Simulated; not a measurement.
# LiFeP: further runs on the relaxed cell

One table from this session's results is given with a row withheld; the runs are named, their logs left out.

Method: DFT PBE, scalar-relativistic, plane waves, PAW.

### The starting structure

It takes space group P4/nmm (No. 129, tetragonal). Conventional cell: a = 3.690 Å, b = 3.690 Å, c = 5.863 Å, α = 90.00°, β = 90.00°, γ = 90.00°. Li (site symmetry 4mm) is surrounded by 5 P at 2.62 to 2.73 Å and 4 Fe at 2.74 Å. Fe (site symmetry -4m2) is surrounded by 4 P at 2.21 Å. Around P (site symmetry 4mm) lie 4 Fe at 2.21 Å and 5 Li at 2.62 to 2.73 Å.

As a file:

```cif
data_structure
_symmetry_space_group_name_H-M 'P 1'
_symmetry_Int_Tables_number 1
_cell_length_a 3.6896
_cell_length_b 3.6896
_cell_length_c 5.8631
_cell_angle_alpha 90.000
_cell_angle_beta 90.000
_cell_angle_gamma 90.000
_cell_volume 79.82
loop_
_atom_site_label
_atom_site_type_symbol
_atom_site_fract_x
_atom_site_fract_y
_atom_site_fract_z
_atom_site_occupancy
Li1 Li 0.00000 0.50000 0.65386 1
Li2 Li 0.50000 0.00000 0.34614 1
Fe1 Fe 0.00000 0.00000 0.00000 1
Fe2 Fe 0.50000 0.50000 0.00000 1
P1 P 0.50000 0.00000 0.79243 1
P2 P 0.00000 0.50000 0.20757 1
```

It goes back to an entry of the Materials Project, which need not be the stable form.

This cell was relaxed beforehand with the same method: volume 13.30 Å³/atom, gap on the mesh none (metal).

Set-up of the first run:

Contents of input.yaml:

```yaml
crystal:
  lattice:
    - [3.6895922168, 0.0, 0.0]
    - [0.0, 3.6895922168, 0.0]
    - [0.0, 0.0, 5.8631111834]
  atoms:
    - { symbol: Li, position: [0.0, 0.5, 0.6538639329] }
    - { symbol: Li, position: [0.5, 0.0, 0.3461360671] }
    - { symbol: Fe, position: [0.0, 0.0, 0.0] }
    - { symbol: Fe, position: [0.5, 0.5, 0.0] }
    - { symbol: P, position: [0.5, 0.0, 0.7924276671] }
    - { symbol: P, position: [0.0, 0.5, 0.2075723329] }
basis:
  ecutwfc: 420
kpoints:
  mp_grid: { grid: [10, 10, 6] }
hamiltonian:
  xc: pbesol
scf:
  occupations: { method: gaussian, width: 0.1 }
output:
  forces: true
  stress: true
  eigenvalues: true
relax:
  adjacent_minimum: "off"
  f_tol: 0.005
  max_steps: 50
  cell: { stress_tol: 0.05 }
```

Started as:

```console
> dft run input.yaml --threads 2 --pin off --max-ram 5120MiB --backend cpu --events-out ev --progress --plain --runs-dir out
```

Among the steps run: Relaxing with PBEsol; Relaxing with PBE+D3(BJ); Relaxing with LDA; The cell under r2SCAN.

One table of the session follows, with a row left open; its other results are not shown here.

It belongs to the step «One structure, several functionals». 

```
functional  a (Å)  b (Å)  c (Å)  volume (Å³/atom)
       PBE  3.690  3.690  5.863             13.30
    PBEsol  3.645  3.645  5.826             12.90
PBE+D3(BJ)  3.634  3.634  5.722             12.60
       LDA      ?      ?      ?                 ?
    r2SCAN  3.671  3.671  5.844             13.13
```

Q: Estimate the row for LDA from the others.

The run gave: a (Å): 3.613; b (Å): 3.613; c (Å): 5.738; volume (Å³/atom): 12.49. In the column «a (Å)» it is the lowest.

Spin polarisation is off in the runs that give these values; a magnetic solution could lie lower.

Wall times with 6 atoms in the input, where recorded: PBE+D3(BJ) cell relaxation, 34 s; PBEsol cell relaxation, 35 s; PBE cell relaxation, 38 s; LDA cell relaxation, 53 s; r2SCAN cell relaxation, 88 s. They ran on 2 threads of Arm Neoverse V1. Each time covers all that its run computed. The hosts were shared, so the times are rough. The program was a development build.
